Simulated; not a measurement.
# Si: from a guess to a relaxed structure, part 3 of 4

Aim: relax a trial structure of Si and see where it ends.

DFT PBE, scalar-relativistic, plane waves, PAW.

## (4) Relaxation on the finer mesh

The end of the coarse run is made exact in the group found at a tolerance of 0.06 Å and reduced to its primitive cell.

input.yaml

```yaml
crystal:
  lattice:
    - [-2.6540278329, 2.6540278329, 7.8242261709]
    - [2.6540278329, -2.6540278329, 7.8242261709]
    - [2.6540278329, 2.6540278329, -7.8242261709]
  atoms:
    - { symbol: Si, position: [0.7740764596, 0.7740764596, 0.5481529193] }
    - { symbol: Si, position: [0.2259235404, 0.2259235404, 0.4518470807] }
    - { symbol: Si, position: [0.5240764596, 0.4759235404, 0.5] }
    - { symbol: Si, position: [0.9759235404, 0.0240764596, 0.5] }
    - { symbol: Si, position: [0.9759235404, 0.4759235404, 0.9518470807] }
    - { symbol: Si, position: [0.5240764596, 0.0240764596, 0.0481529193] }
    - { symbol: Si, position: [0.2259235404, 0.7740764596, 0.0] }
    - { symbol: Si, position: [0.7740764596, 0.2259235404, 0.0] }
    - { symbol: Si, position: [0.375, 0.625, 0.75] }
    - { symbol: Si, position: [0.875, 0.625, 0.25] }
    - { symbol: Si, position: [0.375, 0.125, 0.75] }
    - { symbol: Si, position: [0.375, 0.625, 0.25] }
basis:
  ecutwfc: 420
kpoints:
  mp_grid: { grid: [10, 10, 10] }
hamiltonian:
  xc: pbe
scf:
  occupations: { method: gaussian, width: 0.1 }
output:
  forces: true
  stress: true
  eigenvalues: true
  write_density: true
  write_potential: true
  elf: true
  volumetric_format: npy
relax:
  adjacent_minimum: "off"
  f_tol: 0.01
  max_steps: 80
  cell: { stress_tol: 0.05 }
```

Started as:

```sh
$ dft run input.yaml --threads 1 --pin off --max-ram 2560MiB --backend cpu --events-out ev --progress --plain --runs-dir out
```

Output:

```text
Warning: RAYON_NUM_THREADS=1 ignored (pool sized by the plan → 1); use --threads N
Engine: dft, aarch64-unknown-linux-gnu
Pseudopotentials: kind: paw
Pseudopotential: Si, paw, valence charge 4, recommended cutoff 420 eV (normal), Si.paw
Functional definition: PBE
  parameter kappa = 0.804
  parameter beta = 0.06672455060314922
  exchange = pbe_x(kappa = kappa, mu = beta*pi^2/3)
  correlation = pbe_c(beta = beta)
Crystal: 12 atoms, lattice volume = 220.451 Å³
Basis set: ecut = 420 eV, 4291 PW (Γ), exchange–correlation on 120×120×120 points (8 copies of the dense FFT grid, shifted against one another)
Bands: 36, of which v1, the nominal top of the filled ones, is band 24 counted from 1 (23 counted from 0)
Symmetry: 16 space group operations
Space group: I41/amd (ITA 141), of the structure as read, at distance tolerance 6.0e-5 Å
k-points: 102 of 1000
Non-local potential: Si, projectors of the file, l = 0: 2, l = 1: 2, l = 2: 2
PAW form: soft (Blöchl's): semilocal exchange-correlation on the pseudo side does not see the compensation charge
PAW one-centre angular grid: Si, 110 points (default); XC on 64 Gauss nodes
Initial density: superposition of atomic densities (neutral atoms: chi_scale 0, normalization atom), corrected by the library's trained network
Initial wavefunctions: pseudopotential atomic-orbital guess
Functional: x = pbe(κ = 0.804, μ = 0.2195149727645171), c = pbe(β = 0.06672455060314922)
SCF iter   1: F=—  HF=-7624.565756 eV  |F-HF|=—  |Δ(HF+E_count)|=         —  Δρ=1.91e-3  dr2=1.05e-2  ethr=1.77e-3  ⟨swp⟩=9.9  Hψ=22326  notcnv=0  defer=28
preconditioner: auto → Kerker (q_TF=auto, 2.116 Å⁻¹)  [metal: Δε(μ)=0.006 eV  Ē_g=7.525 eV  σ=0.100 eV  W_gap=0.04  n_scr=32 (ndim 8)  ℏωp=17.3 eV  f_vac=0.000  D(μ)=3.95/eV (n_scr^D=24)]
SCF iter   2: F=—  HF=-7624.568575 eV  |F-HF|=—  |Δ(HF+E_count)|=   2.82e-3  Δρ=1.16e-3  dr2=3.84e-3  ethr=2.20e-5  ⟨swp⟩=2.2  Hψ=6502  notcnv=0  defer=33
SCF iter   3: F=—  HF=-7624.569228 eV  |F-HF|=—  |Δ(HF+E_count)|=   6.53e-4  Δρ=1.69e-4  dr2=1.12e-4  ethr=8.00e-6  ⟨swp⟩=2.3  Hψ=5348  notcnv=0  defer=33
SCF iter   4: F=—  HF=-7624.569272 eV  |F-HF|=—  |Δ(HF+E_count)|=   4.38e-5  Δρ=8.00e-5  dr2=2.40e-5  ethr=2.33e-7  ⟨swp⟩=2.5  Hψ=5748  notcnv=0  defer=33
SCF iter   5: F=—  HF=-7624.569341 eV  |F-HF|=—  |Δ(HF+E_count)|=   6.93e-5  Δρ=1.75e-5  dr2=1.25e-6  ethr=5.01e-8  ⟨swp⟩=2.1  Hψ=5416  notcnv=0  defer=33
SCF iter   6: F=—  HF=-7624.569342 eV  |F-HF|=—  |Δ(HF+E_count)|=   9.89e-7  Δρ=5.70e-6  dr2=1.27e-7  ethr=2.61e-9  ⟨swp⟩=2.1  Hψ=5443  notcnv=0  defer=33
SCF iter   7: F=-7624.569342 eV  HF=-7624.569342 eV  |F-HF|=3.88e-9  |Δ(HF+E_count)|=   1.17e-7  Δρ=1.36e-6  dr2=8.19e-9  ethr=2.08e-10  ⟨swp⟩=15.3  Hψ=27290  notcnv=0
SCF 1 converged in 7 iterations: F = -7624.569342 eV  dr2 = 8.19e-9
relax step   1: F+E_penalty+E_count = -7624.56934234 eV  Δ(F+E_penalty+E_count) = +0.000e0 eV  max|allowed force component| = 2.447e-3 eV/Å  Δτ_max = 0.0000 Å  P = +0.336 GPa  Ω = 220.451 Å³  (7 SCF iters, dr2 threshold 1.00e-7 eV, accepted)
Crystal: 12 atoms, lattice volume = 220.621 Å³
Basis set: ecut = 420 eV, 4283 PW (Γ), exchange–correlation on 120×120×120 points (8 copies of the dense FFT grid, shifted against one another)
Initial density: handed on by an earlier stage of this run
Initial wavefunctions: those handed on with the density
iter 1 solved again at ethr=2.84e-6 eV; its pass at ethr=3.10e-3 eV (dr2=1.36e-3 eV) is discarded
SCF iter   1: F=—  HF=-7624.581845 eV  |F-HF|=—  |Δ(HF+E_count)|=         —  Δρ=7.69e-4  dr2=1.52e-3  ethr=2.84e-6  ⟨swp⟩=2.9  Hψ=19522  notcnv=0
preconditioner: auto → Kerker (q_TF=auto, 2.116 Å⁻¹)  [metal: Δε(μ)=0.006 eV  Ē_g=7.520 eV  σ=0.100 eV  W_gap=0.03  n_scr=32 (ndim 8)  ℏωp=17.3 eV  f_vac=0.000  D(μ)=4.24/eV (n_scr^D=32)]
SCF iter   2: F=—  HF=-7624.581593 eV  |F-HF|=—  |Δ(HF+E_count)|=   2.52e-4  Δρ=4.55e-4  dr2=5.36e-4  ethr=2.84e-6  ⟨swp⟩=1.0  Hψ=3672  notcnv=0
SCF iter   3: F=—  HF=-7624.581527 eV  |F-HF|=—  |Δ(HF+E_count)|=   6.60e-5  Δρ=4.19e-5  dr2=3.65e-6  ethr=1.12e-6  ⟨swp⟩=2.3  Hψ=6161  notcnv=0
SCF iter   4: F=-7624.581528 eV  HF=-7624.581528 eV  |F-HF|=8.42e-8  |Δ(HF+E_count)|=   1.19e-6  Δρ=6.49e-6  dr2=1.47e-7  ethr=2.50e-9  ⟨swp⟩=13.2  Hψ=30100  notcnv=0
SCF 2 converged in 4 iterations: F = -7624.581528 eV  dr2 = 1.47e-7
relax step   2: F+E_penalty+E_count = -7624.58152811 eV  Δ(F+E_penalty+E_count) = -1.219e-2 eV  max|allowed force component| = 2.053e-2 eV/Å  Δτ_max = 0.0060 Å  P = +0.115 GPa  Ω = 220.621 Å³  energy of the carried Pulay correction = -8.905e-6 eV  (4 SCF iters, dr2 threshold 1.20e-6 eV, accepted)
Crystal: 12 atoms, lattice volume = 216.088 Å³
Basis set: ecut = 420 eV, 4243 PW (Γ), exchange–correlation on 120×120×120 points (8 copies of the dense FFT grid, shifted against one another)
iter 1 solved again at ethr=3.71e-4 eV; its pass at ethr=3.10e-3 eV (dr2=1.78e-1 eV) is discarded
SCF iter   1: F=—  HF=-7624.704666 eV  |F-HF|=—  |Δ(HF+E_count)|=         —  Δρ=6.92e-3  dr2=1.90e-1  ethr=3.71e-4  ⟨swp⟩=1.3  Hψ=22807  notcnv=0
preconditioner: auto → Kerker (q_TF=auto, 2.123 Å⁻¹)  [metal: Δε(μ)=0.021 eV  Ē_g=7.588 eV  σ=0.100 eV  W_gap=0.12  n_scr=32 (ndim 8)  ℏωp=17.5 eV  f_vac=0.000  D(μ)=4.45/eV (n_scr^D=32)]
SCF iter   2: F=—  HF=-7624.671767 eV  |F-HF|=—  |Δ(HF+E_count)|=   3.29e-2  Δρ=4.00e-3  dr2=6.05e-2  ethr=3.71e-4  ⟨swp⟩=1.0  Hψ=3672  notcnv=0
SCF iter   3: F=—  HF=-7624.658257 eV  |F-HF|=—  |Δ(HF+E_count)|=   1.35e-2  Δρ=4.86e-4  dr2=5.20e-4  ethr=1.26e-4  ⟨swp⟩=2.7  Hψ=5722  notcnv=0
SCF iter   4: F=—  HF=-7624.658342 eV  |F-HF|=—  |Δ(HF+E_count)|=   8.56e-5  Δρ=1.07e-4  dr2=7.11e-5  ethr=1.08e-6  ⟨swp⟩=2.0  Hψ=6106  notcnv=0
SCF iter   5: F=—  HF=-7624.658341 eV  |F-HF|=—  |Δ(HF+E_count)|=   1.43e-6  Δρ=3.36e-5  dr2=5.71e-6  ethr=1.48e-7  ⟨swp⟩=2.5  Hψ=5844  notcnv=0
SCF iter   6: F=-7624.658345 eV  HF=-7624.658344 eV  |F-HF|=2.73e-7  |Δ(HF+E_count)|=   3.81e-6  Δρ=1.10e-5  dr2=6.22e-7  ethr=2.50e-9  ⟨swp⟩=14.3  Hψ=32045  notcnv=0
SCF 3 converged in 6 iterations: F = -7624.658345 eV  dr2 = 6.22e-7
relax step   3: F+E_penalty+E_count = -7624.65834475 eV  Δ(F+E_penalty+E_count) = -7.682e-2 eV  max|allowed force component| = 5.542e-2 eV/Å  Δτ_max = 0.0728 Å  P = +0.740 GPa  Ω = 216.088 Å³  energy of the carried Pulay correction = +7.013e-4 eV  (6 SCF iters, dr2 threshold 1.20e-6 eV, accepted)
Crystal: 12 atoms, lattice volume = 221.237 Å³
Basis set: ecut = 420 eV, 4317 PW (Γ), exchange–correlation on 120×120×120 points (8 copies of the dense FFT grid, shifted against one another)
iter 1 solved again at ethr=1.53e-4 eV; its pass at ethr=3.10e-3 eV (dr2=7.33e-2 eV) is discarded
SCF iter   1: F=—  HF=-7624.634853 eV  |F-HF|=—  |Δ(HF+E_count)|=         —  Δρ=3.99e-3  dr2=7.36e-2  ethr=1.53e-4  ⟨swp⟩=1.3  Hψ=19797  notcnv=0
preconditioner: auto → Kerker (q_TF=auto, 2.115 Å⁻¹)  [metal: Δε(μ)=0.005 eV  Ē_g=7.494 eV  σ=0.100 eV  W_gap=0.03  n_scr=32 (ndim 8)  ℏωp=17.3 eV  f_vac=0.000  D(μ)=4.85/eV (n_scr^D=32)]
SCF iter   2: F=—  HF=-7624.620335 eV  |F-HF|=—  |Δ(HF+E_count)|=   1.45e-2  Δρ=2.22e-3  dr2=2.09e-2  ethr=1.53e-4  ⟨swp⟩=1.0  Hψ=3672  notcnv=0
SCF iter   3: F=—  HF=-7624.615366 eV  |F-HF|=—  |Δ(HF+E_count)|=   4.97e-3  Δρ=3.01e-4  dr2=3.09e-4  ethr=4.36e-5  ⟨swp⟩=2.6  Hψ=5603  notcnv=0
SCF iter   4: F=—  HF=-7624.615445 eV  |F-HF|=—  |Δ(HF+E_count)|=   7.93e-5  Δρ=9.22e-5  dr2=5.19e-5  ethr=6.44e-7  ⟨swp⟩=2.1  Hψ=5993  notcnv=0
SCF iter   5: F=—  HF=-7624.615475 eV  |F-HF|=—  |Δ(HF+E_count)|=   2.98e-5  Δρ=3.86e-5  dr2=6.36e-6  ethr=1.08e-7  ⟨swp⟩=2.4  Hψ=6046  notcnv=0
SCF iter   6: F=-7624.615482 eV  HF=-7624.615482 eV  |F-HF|=1.53e-8  |Δ(HF+E_count)|=   7.21e-6  Δρ=7.40e-6  dr2=2.99e-7  ethr=2.50e-9  ⟨swp⟩=14.2  Hψ=31774  notcnv=0
SCF 4 converged in 6 iterations: F = -7624.615482 eV  dr2 = 2.99e-7
relax step   4: F+E_penalty+E_count = -7624.61548217 eV  Δ(F+E_penalty+E_count) = +4.286e-2 eV  max|allowed force component| = 1.801e-1 eV/Å  Δτ_max = 0.0421 Å  P = -1.423 GPa  Ω = 221.237 Å³  energy of the carried Pulay correction = +3.355e-5 eV  (6 SCF iters, dr2 threshold 1.20e-6 eV, rejected (line search))
Crystal: 12 atoms, lattice volume = 217.787 Å³
Basis set: ecut = 420 eV, 4267 PW (Γ), exchange–correlation on 120×120×120 points (8 copies of the dense FFT grid, shifted against one another)
iter 1 solved again at ethr=1.02e-4 eV; its pass at ethr=3.10e-3 eV (dr2=4.88e-2 eV) is discarded
SCF iter   1: F=—  HF=-7624.677007 eV  |F-HF|=—  |Δ(HF+E_count)|=         —  Δρ=3.34e-3  dr2=4.93e-2  ethr=1.02e-4  ⟨swp⟩=1.3  Hψ=19695  notcnv=0
preconditioner: auto → Kerker (q_TF=auto, 2.120 Å⁻¹)  [metal: Δε(μ)=0.010 eV  Ē_g=7.558 eV  σ=0.100 eV  W_gap=0.05  n_scr=32 (ndim 8)  ℏωp=17.4 eV  f_vac=0.000  D(μ)=4.64/eV (n_scr^D=32)]
SCF iter   2: F=—  HF=-7624.667365 eV  |F-HF|=—  |Δ(HF+E_count)|=   9.64e-3  Δρ=1.85e-3  dr2=1.42e-2  ethr=1.02e-4  ⟨swp⟩=1.0  Hψ=3672  notcnv=0
SCF iter   3: F=—  HF=-7624.663939 eV  |F-HF|=—  |Δ(HF+E_count)|=   3.43e-3  Δρ=2.40e-4  dr2=1.69e-4  ethr=2.96e-5  ⟨swp⟩=2.6  Hψ=5560  notcnv=0
SCF iter   4: F=—  HF=-7624.663980 eV  |F-HF|=—  |Δ(HF+E_count)|=   4.03e-5  Δρ=6.33e-5  dr2=2.18e-5  ethr=3.51e-7  ⟨swp⟩=2.1  Hψ=6130  notcnv=0
SCF iter   5: F=—  HF=-7624.663982 eV  |F-HF|=—  |Δ(HF+E_count)|=   2.12e-6  Δρ=2.50e-5  dr2=2.95e-6  ethr=4.54e-8  ⟨swp⟩=2.5  Hψ=6295  notcnv=0
SCF iter   6: F=—  HF=-7624.664007 eV  |F-HF|=—  |Δ(HF+E_count)|=   2.51e-5  Δρ=5.50e-6  dr2=1.66e-7  ethr=6.15e-9  ⟨swp⟩=2.0  Hψ=6080  notcnv=0
SCF iter   7: F=—  HF=-7624.664007 eV  |F-HF|=—  |Δ(HF+E_count)|=   7.04e-8  Δρ=1.33e-6  dr2=3.90e-9  ethr=3.46e-10  ⟨swp⟩=2.1  Hψ=5819  notcnv=0
SCF iter   8: F=—  HF=-7624.664007 eV  |F-HF|=—  |Δ(HF+E_count)|=   3.35e-9  Δρ=2.38e-7  dr2=1.55e-10  ethr=8.12e-12  ⟨swp⟩=2.0  Hψ=6110  notcnv=0
SCF iter   9: F=-7624.664007 eV  HF=-7624.664007 eV  |F-HF|=1.00e-11  |Δ(HF+E_count)|=  1.16e-10  Δρ=4.65e-8  dr2=5.27e-12  ethr=1.00e-12  ⟨swp⟩=7.9  Hψ=18897  notcnv=0
SCF 5 converged in 9 iterations: F = -7624.664007 eV  dr2 = 5.27e-12
relax step   5: F+E_penalty+E_count = -7624.66400681 eV  Δ(F+E_penalty+E_count) = -5.662e-3 eV  max|allowed force component| = 1.864e-3 eV/Å  Δτ_max = 0.0057 Å  P = +0.001 GPa  Ω = 217.787 Å³  energy of the carried Pulay correction = +4.721e-4 eV  (9 SCF iters, accepted)
Basis set: ecut = 420 eV, 4267 PW (Γ), exchange–correlation on 128×128×128 points (8 copies of the dense FFT grid, shifted against one another)
Initial wavefunctions: pseudopotential atomic-orbital guess (no wavefunctions were taken with the density)
iter 1 solved again at ethr=3.43e-7 eV; its pass at ethr=3.10e-3 eV (dr2=1.65e-4 eV) is discarded
SCF iter   1: F=—  HF=-7624.665217 eV  |F-HF|=—  |Δ(HF+E_count)|=         —  Δρ=5.47e-5  dr2=5.42e-7  ethr=3.43e-7  ⟨swp⟩=3.1  Hψ=32515  notcnv=0
preconditioner: auto → Kerker (q_TF=auto, 2.120 Å⁻¹)  [metal: Δε(μ)=0.019 eV  Ē_g=7.556 eV  σ=0.100 eV  W_gap=0.11  n_scr=32 (ndim 8)  ℏωp=17.4 eV  f_vac=0.000  D(μ)=4.53/eV (n_scr^D=32)]
SCF iter   2: F=—  HF=-7624.665209 eV  |F-HF|=—  |Δ(HF+E_count)|=   7.42e-6  Δρ=2.88e-5  dr2=1.51e-7  ethr=1.13e-9  ⟨swp⟩=2.2  Hψ=6162  notcnv=0
SCF iter   3: F=—  HF=-7624.665212 eV  |F-HF|=—  |Δ(HF+E_count)|=   2.94e-6  Δρ=7.22e-7  dr2=4.77e-10  ethr=3.14e-10  ⟨swp⟩=2.0  Hψ=6157  notcnv=0
SCF iter   4: F=-7624.665212 eV  HF=-7624.665212 eV  |F-HF|=1.27e-11  |Δ(HF+E_count)|=  8.05e-10  Δρ=2.08e-7  dr2=7.61e-11  ethr=1.00e-12  ⟨swp⟩=10.8  Hψ=22371  notcnv=0
SCF 6 converged in 4 iterations: F = -7624.665212 eV  dr2 = 7.61e-11
relax step   6: F+E_penalty+E_count = -7624.66521243 eV  Δ(F+E_penalty+E_count) = -1.206e-3 eV  max|allowed force component| = 2.030e-3 eV/Å  Δτ_max = 0.0000 Å  P = +0.005 GPa  Ω = 217.787 Å³  stress off target by 1.04e-2 GPa  SCF on the basis re-selected at this cell (its energy is not comparable with the rows above)  (4 SCF iters)
basis re-selected at this cell: Δ(F+E_penalty+E_count) = -1.206e-3 eV, ΔP = +0.004 GPa vs the last step (what re-selecting the basis moved, of the pressure what is left beyond the Pulay correction that the steps carried, after the strain that the cell walked since its last selection, with what the two solves' SCF thresholds leave and, on support functions, any second-order correction that the steps lacked; it is no measure of the basis error at this ecutwfc). The dense FFT grid was sized anew with the basis: this SCF ran on 64×64×64 points, the steps before it on 60×60×60, so part of this shift can come from that change (see relax.cell in the input reference). This SCF's stress stands 1.04e-2 GPa from its target on what of the cell is left free (relax.cell.stress_tol is 5.00e-2 GPa) and its largest allowed force component is 2.03e-3 eV/Å (relax.f_tol is 1.00e-2 eV/Å): within both
SCF converged after 4 iterations
Free energy (F): -7624.665212 eV
Harris-Foulkes:  -7624.665212 eV  (|F-HF|=1.27e-11)
Internal energy: -7624.642570 eV  (E = F + TS)
E sigma→0 (E₀):  -7624.653891 eV
Entropy (-TS):   -0.022643 eV (-1.887 meV/atom)
Fermi energy:    7.239438 eV
--- Per-component energies (eV) ---
  E_band       = 102.108100
  E_kinetic    = 483.686024
  E_local      = -276.751144  (includes V_loc(G=0)·N_el)
  E_nonlocal   = 307.614317
  E_hartree    = 88.540671
  E_xc         = -664.055895
  E_vxc        = -563.331761  (∫ρ·V_xc dr)
  E_paw        = -6149.529744  (= ΣΔE_a)
  E_vpaw       = -26.190672  (= ΣTr[D̂ρ^β])
  E_aug_tail   = 0.000083  (compensation charges beyond the density's cutoff)
  E_ewald      = -1414.146881
  E_smearing   = -0.022643  (= −TS)
  E_closure    = 0.000000  (closes the sum)
  Σ components = -7624.665212   (vs F -7624.665212, Δ=0.00e0)
--- Forces (eV/Å), atoms counted from 1 ---
  atom   1  Si    -0.00203008    -0.00203008    -0.00000000
  atom   2  Si     0.00203008     0.00203008     0.00000000
  atom   3  Si     0.00203008    -0.00203008    -0.00000000
  atom   4  Si    -0.00203008     0.00203008     0.00000000
  atom   5  Si     0.00203008     0.00203008     0.00000000
  atom   6  Si    -0.00203008    -0.00203008    -0.00000000
  atom   7  Si    -0.00203008     0.00203008    -0.00000000
  atom   8  Si     0.00203008    -0.00203008     0.00000000
  atom   9  Si     0.00000000    -0.00000000     0.00000000
  atom  10  Si     0.00000000    -0.00000000     0.00000000
  atom  11  Si     0.00000000    -0.00000000    -0.00000000
  atom  12  Si     0.00000000     0.00000000    -0.00000000
  max |Σ_I F_I| component: 1.17e-17 eV/Å
--- Stress (GPa, compression-positive) ---
        0.003004       0.000000       0.000000
        0.000000       0.003004       0.000000
        0.000000      -0.000000       0.010419
  P = ⅓ Tr σ = 0.0055 GPa (0.055 kbar)
--- Band table (eV; the first three rows and the last of 102) ---
  k-point 0: bands = ["-5.6269", "-4.2775", "-3.0637", "-0.6596", "-0.6596", "-0.0872", "-0.0872", "0.2016", "0.7542", "1.1426", "2.3267", "3.0213", "3.2602", "3.2602", "3.6494", "4.0532", "4.0532", "4.1544", "4.4947", "5.2142", "5.6494", "5.6494", "6.0246", "6.0409", "6.0409", "6.8639", "7.2964", "8.9280", "9.5823", "10.0089", "10.3987", "10.3987", "10.7666", "11.4282", "11.5543", "11.5543"]
  k-point 1: bands = ["-5.5271", "-4.1705", "-3.0414", "-1.0733", "-1.0480", "-0.7556", "-0.2573", "0.9565", "1.2391", "1.6521", "2.3474", "2.7460", "2.8677", "3.3944", "3.4185", "3.8504", "3.9494", "4.0890", "4.9242", "5.0899", "5.2386", "5.6411", "6.3206", "6.3720", "6.5706", "6.9694", "7.6856", "9.3548", "9.8698", "10.0835", "10.1838", "10.4533", "10.5271", "11.3898", "11.3996", "11.8647"]
  k-point 2: bands = ["-5.2307", "-3.8506", "-2.9937", "-1.7002", "-1.6773", "-1.3901", "-0.4908", "0.8974", "1.6593", "1.7097", "2.3650", "2.8563", "2.8818", "3.5279", "3.5576", "3.6723", "3.8477", "3.9229", "5.2416", "5.3502", "5.7846", "5.8735", "6.0486", "6.9626", "7.1800", "7.6820", "8.5147", "9.1462", "9.7025", "10.0451", "10.2786", "10.9852", "11.0687", "11.1926", "11.2162", "11.7156"]
  k-point 101: bands = ["-5.1779", "-5.1779", "-1.4683", "-1.4683", "-0.8577", "-0.8577", "0.3948", "0.3948", "1.4138", "1.4138", "1.9294", "1.9294", "2.2616", "2.2616", "4.3522", "4.3522", "4.7525", "4.7525", "4.9643", "4.9643", "5.4416", "5.4416", "6.6862", "6.6862", "7.3098", "7.3098", "8.5378", "8.5378", "8.7547", "8.7547", "9.0322", "9.0322", "10.7462", "10.7462", "11.3535", "11.3535"]
--- Relaxed structure (5 steps of the walk, 4 accepted, 1 SCFs on fresh bases) ---
  F+E_penalty+E_count = -7624.66521243 eV   max|allowed force component| = 2.030e-3 eV/Å   (the final SCF, on the basis selected at the relaxed cell)
  cell:  # Å, volume = 217.7870 Å³
    - [-2.5627965730037587, 2.5627965730037587, 8.28979437900595]
    - [2.5627965730037587, -2.5627965730037587, 8.28979437900595]
    - [2.5627965730037587, 2.5627965730037587, -8.28979437900595]
  atoms:
    - { symbol: Si, position: [0.7628131519751518, 0.7628131519751518, 0.5256263039503034] }
    - { symbol: Si, position: [0.23718684802484827, 0.23718684802484835, 0.4743736960496966] }
    - { symbol: Si, position: [0.5128131519751518, 0.48718684802484835, 0.5] }
    - { symbol: Si, position: [0.9871868480248484, 0.012813151975151676, 0.5] }
    - { symbol: Si, position: [0.9871868480248482, 0.48718684802484835, 0.9743736960496966] }
    - { symbol: Si, position: [0.5128131519751518, 0.012813151975151704, 0.02562630395030341] }
    - { symbol: Si, position: [0.2371868480248484, 0.7628131519751518, 0.0] }
    - { symbol: Si, position: [0.7628131519751518, 0.2371868480248484, 0.0] }
    - { symbol: Si, position: [0.375, 0.625, 0.75] }
    - { symbol: Si, position: [0.8750000000000002, 0.6250000000000001, 0.25000000000000006] }
    - { symbol: Si, position: [0.3749999999999999, 0.125, 0.7499999999999999] }
    - { symbol: Si, position: [0.375, 0.625, 0.25000000000000006] }
```

Run time: 6.4 min. Hardware: 1 thread of Arm Neoverse V2, shared host; peak memory 0.95 GiB.

Relaxation path:

| step | energy from step 1 (eV/cell) | largest force component (eV/Å) | pressure (GPa) | volume (Å³) |
| --- | --- | --- | --- | --- |
| 1 | 0.0000 | 0.0024 | 0.34 | 220.45 |
| 2 | -0.0122 | 0.0205 | 0.12 | 220.62 |
| 3 | -0.0890 | 0.0554 | 0.74 | 216.09 |
| 4 | -0.0461 | 0.1801 | -1.42 | 221.24 |
| 5 | -0.0947 | 0.0019 | 0.00 | 217.79 |
| 6 | -0.0959 | 0.0020 | 0.01 | 217.79 |

Step 1 is the start. Step 6 repeats the geometry before it on a plane-wave basis chosen anew for that cell, so its energy need not be comparable with the rows above. Step 4 was tried and not accepted.

Lengths and angles in the start's conventional setting:

|  | before | after | change |
| --- | --- | --- | --- |
| a (Å) | 5.308 | 5.126 | -3.4 % |
| b (Å) | 5.308 | 5.126 | -3.4 % |
| c (Å) | 15.648 | 16.580 | +6.0 % |
| volume (Å³/atom) | 18.37 | 18.15 | -1.2 % |
| shortest distance (Å) | 2.398 | 2.431 | +1.4 % |
| space group (0.01 Å) | I4_1/amd | I4_1/amd | same |

Forces and stress were held to the start's 16 operations: a distortion of lower symmetry was not tested.

The maps below are laid out on this run's own conventional cell (a, b, c = 5.126, 5.126, 16.580 Å).

Density in a lattice plane of the grid's cell (edges 5.13 and 16.58 Å, at 0.237 of the third edge), which holds Si.

Ten even steps from '0' (0.04 e/Å³) to '9' (0.47 e/Å³):
```
36852586
01310131
01310131
25863685
57079707
68853588
48300038
48300038
68853588
57179717
25863685
12421242
12421242
36852586
97175717
35886885
00384830
00384830
35886885
97075707
```
Columns run along the first of these edges and rows up along the second, over one cell in 8 and 20 even steps from the bottom left corner. Atoms in the plane (fractional): Si at (0.26, 0.50), Si at (0.24, 0.00), Si at (0.24, 0.25), Si at (0.26, 0.75), Si at (0.74, 0.75), Si at (0.76, 0.25), Si at (0.76, 0.00), Si at (0.74, 0.50), Si at (0.50, 0.12), Si at (0.00, 0.63).

ELF in the same plane.

Ten even steps from ' ' (0.07) to '@' (0.89):
```
==**%%##--##%%**
  --**--  --**--
  --**--  --**--
--##%%**==**%%##
****++**@@**++**
**%%%%######%%%%
--##**..  ..**##
--##**..  ..**##
**%%%%######%%%%
****==**@@**==**
--##%%**==**%%##
..==##==..==##==
..==##==..==##==
==**%%##--##%%**
@@**==******==**
####%%%%**%%%%##
  ..**##--##**..
  ..**##--##**..
####%%%%**%%%%##
@@**++******++**
```
Columns run along the first of these edges and rows up along the second, over one cell in 8 and 20 even steps from the bottom left corner. Atoms in the plane (fractional): Si at (0.26, 0.50), Si at (0.24, 0.00), Si at (0.24, 0.25), Si at (0.26, 0.75), Si at (0.74, 0.75), Si at (0.76, 0.25), Si at (0.76, 0.00), Si at (0.74, 0.50), Si at (0.50, 0.12), Si at (0.00, 0.63).

Both are smooth fields of the valence electrons: close to the nuclei they are not physical.

The highest ELF values outside the cores: 0.90 on the Si–Si line, 1.1 Å from Si.

(Part 3 of 4 ends here.)
